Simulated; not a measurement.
ClH₃INSi, SMILES N[SiH](Cl)I, a single point in a Gaussian basis

With the program's Python interface.

Run as a notebook:

```python
from pathlib import Path

import dft as az
```

```python
geometry_ang = [
    ("N", (0.2937, 1.0853, 0.0966)),
    ("Si", (0.0013, -0.5351, 0.3157)),
    ("Cl", (1.7415, -1.5045, 0.04)),
    ("I", (-1.5277, -1.2252, -1.3713)),
    ("H", (-0.6577, 1.5807, 0.0053)),
    ("H", (0.6926, 1.283, -0.819)),
    ("H", (-0.4825, -0.7522, 1.6871)),
]
mol = az.Crystal.molecule()
for symbol, xyz in geometry_ang:
    mol = mol.atom(symbol, xyz)
```

```python
calculation = (
    mol.calculation()
    .basis(gaussian="def2-SVP")
    .functional(az.LibraryFunctional("wB97"))
    .orbitals()
)
out = calculation.run(threads=1, runs_dir="clh3insi_runs")
summary = out.report
```

```python
summary["free_energy_ev"]
```

    -30035.920139181915

```python
type(out).__name__, type(summary).__name__
```

    ('RunOutcome', 'dict')

```python
for key in ("converged", "free_energy_ev", "reference_energy_ev", "n_frozen", "n_occupied", "n_virtual"):
    print(f"{key:22s} {summary[key]}")
```

    converged              True
    free_energy_ev         -30035.920139181915
    reference_energy_ev    -30035.920139181915
    n_frozen               0
    n_occupied             [33, 33]
    n_virtual              [58, 58]

```python
state = summary["mean_field"]["state"]
print(f"mean field: {state['energy']['hartree']:.7f} Ha, <S^2> = {abs(state['spin_squared']):.4f}, stability: {state.get('stability', {}).get('kind')}")
```

    mean field: -1103.7997060 Ha, <S^2> = 0.0000, stability: minimum

```python
lines = Path(summary["orbitals_path"]).read_text().splitlines()
field_of = lambda key: [line.split("=")[1].strip() for line in lines if line.startswith(key)]
orbitals = [(27.211386 * float(e), s, float(n)) for e, s, n in zip(field_of("Ene="), field_of("Spin="), field_of("Occup="))]
homo = max(e for e, _, n in orbitals if n > 0.5)
lumo = min(e for e, _, n in orbitals if n < 0.5)
for e, spin, n in sorted(orbitals):
    if homo - 15 < e < lumo + 5:
        print(f"{spin:6s} {e:10.3f} eV  occupation {n:.0f}")
```

    Alpha     -23.206 eV  occupation 2
    Alpha     -18.263 eV  occupation 2
    Alpha     -16.770 eV  occupation 2
    Alpha     -14.916 eV  occupation 2
    Alpha     -14.031 eV  occupation 2
    Alpha     -13.673 eV  occupation 2
    Alpha     -12.317 eV  occupation 2
    Alpha     -12.051 eV  occupation 2
    Alpha     -10.992 eV  occupation 2
    Alpha     -10.289 eV  occupation 2
    Alpha     -10.047 eV  occupation 2
    Alpha       2.330 eV  occupation 0
    Alpha       3.243 eV  occupation 0
    Alpha       3.687 eV  occupation 0
    Alpha       4.658 eV  occupation 0
    Alpha       5.380 eV  occupation 0
    Alpha       5.596 eV  occupation 0

Caveats:
- Total energies depend on the basis set; only differences at equal settings carry meaning.
- The geometry is a force-field or estimated start, not a minimum of this method, and the basis set is short of its limit.
- def2 sets replace the cores of elements past krypton by effective core potentials.
- Alpha marks a spatial orbital of a restricted run, filled by both spins.
- Levels such as HOMO and LUMO are orbital energies: with these approximate functionals they aren't the ionisation energy and electron affinity, and their gap isn't the fundamental gap.
- It ran for 8.5 s on 1 thread of Arm Neoverse V1, with other jobs on the host, peak memory 0.26 GiB.
